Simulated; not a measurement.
# C2H8BSb, SMILES [BH2][Sb]([CH3])[CH3]: energies of removing a hydrogen

Computed with the Python package of the program (0.2.0).

Input file `c2h8bsb.xyz`:
```text
12

B    -1.41700    1.31210   -0.02680
Sb    0.73480    1.01780    0.12790
C     0.43730   -0.57270    1.55330
C     0.82060   -0.34840   -1.54300
H    -2.04710    0.97670   -1.01280
H    -2.05950    1.83920    0.86810
H    -0.30050   -1.26230    1.22640
H     1.45950   -1.11830    1.66810
H     0.18800   -0.12440    2.58970
H    -0.08430   -1.08300   -1.41120
H     1.70070   -0.90670   -1.53670
H     0.64460    0.21490   -2.46890
```

Notebook, run cell by cell (the value of a cell's last expression is shown):

In [1]:
```python
from dataclasses import dataclass

import dft as az
```

In [2]:
```python
@dataclass
class Options:
    basis_set: str = "def2-TZVP"
    functional: str = "b3lyp"
```

In [3]:
```python
settings = Options()
```

In [4]:
```python
def energy_of(molecule, charge=0, unpaired=0):
    calc = (
        molecule.calculation()
        .basis(gaussian=settings.basis_set)
        .functional(settings.functional)
    )
    if charge:
        calc = calc.charge(charge)
    if unpaired:
        calc = calc.spin("collinear", total=unpaired)
    report = calc.run(threads=1).report
    if report["published_state_doubts"]:
        print("  doubts:", report["published_state_doubts"])
    return report["free_energy_ev"]
```

In [5]:
```python
def without(molecule, index):
    rest = az.Crystal.molecule()
    for i, site in enumerate(molecule.cartesian_sites):
        if i != index:
            rest = rest.atom(site.symbol, site.position_ang)
    return rest
```

In [6]:
```python
mol = az.Crystal.molecule_from_extxyz("c2h8bsb.xyz")

whole = energy_of(mol, 0)
hydrogen = energy_of(az.Crystal.molecule().atom("H", (0, 0, 0)), 0, 1)
print(f"E(molecule) = {whole:.5f} eV, E(H) = {hydrogen:.5f} eV")
for index in [5, 11]:
    radical = energy_of(without(mol, index), 0, 1)
    print(f"H{index}: homolysis {(radical + hydrogen - whole):.3f} eV")
    anion = energy_of(without(mol, index), -1)
    print(f"H{index}: loss of a proton {(anion - whole):.3f} eV")
```
```text
E(molecule) = -9420.76568 eV, E(H) = -13.66431 eV
H5: homolysis 4.614 eV
H5: loss of a proton 17.833 eV
H11: homolysis 4.984 eV
H11: loss of a proton 17.623 eV
```

Reading the output:
- Total energies depend on the basis set; only differences at equal settings carry meaning.
- The geometry is a force-field or estimated start, not a minimum of this method, and the basis set is short of its limit. All parts are taken at fixed geometry, without zero-point energy.
- def2 sets replace the cores of elements past krypton by effective core potentials.
- b3lyp holds the VWN-RPA fit, as in Gaussian; the form of ORCA and Turbomole is b3lyp5.
- The spin-orbit lowering of heavy atoms is left out.
- Anions want diffuse functions, which this basis lacks.
- Run time: 52 s on 1 thread of Arm Neoverse V1, with other jobs on the host, peak memory 0.56 GiB.
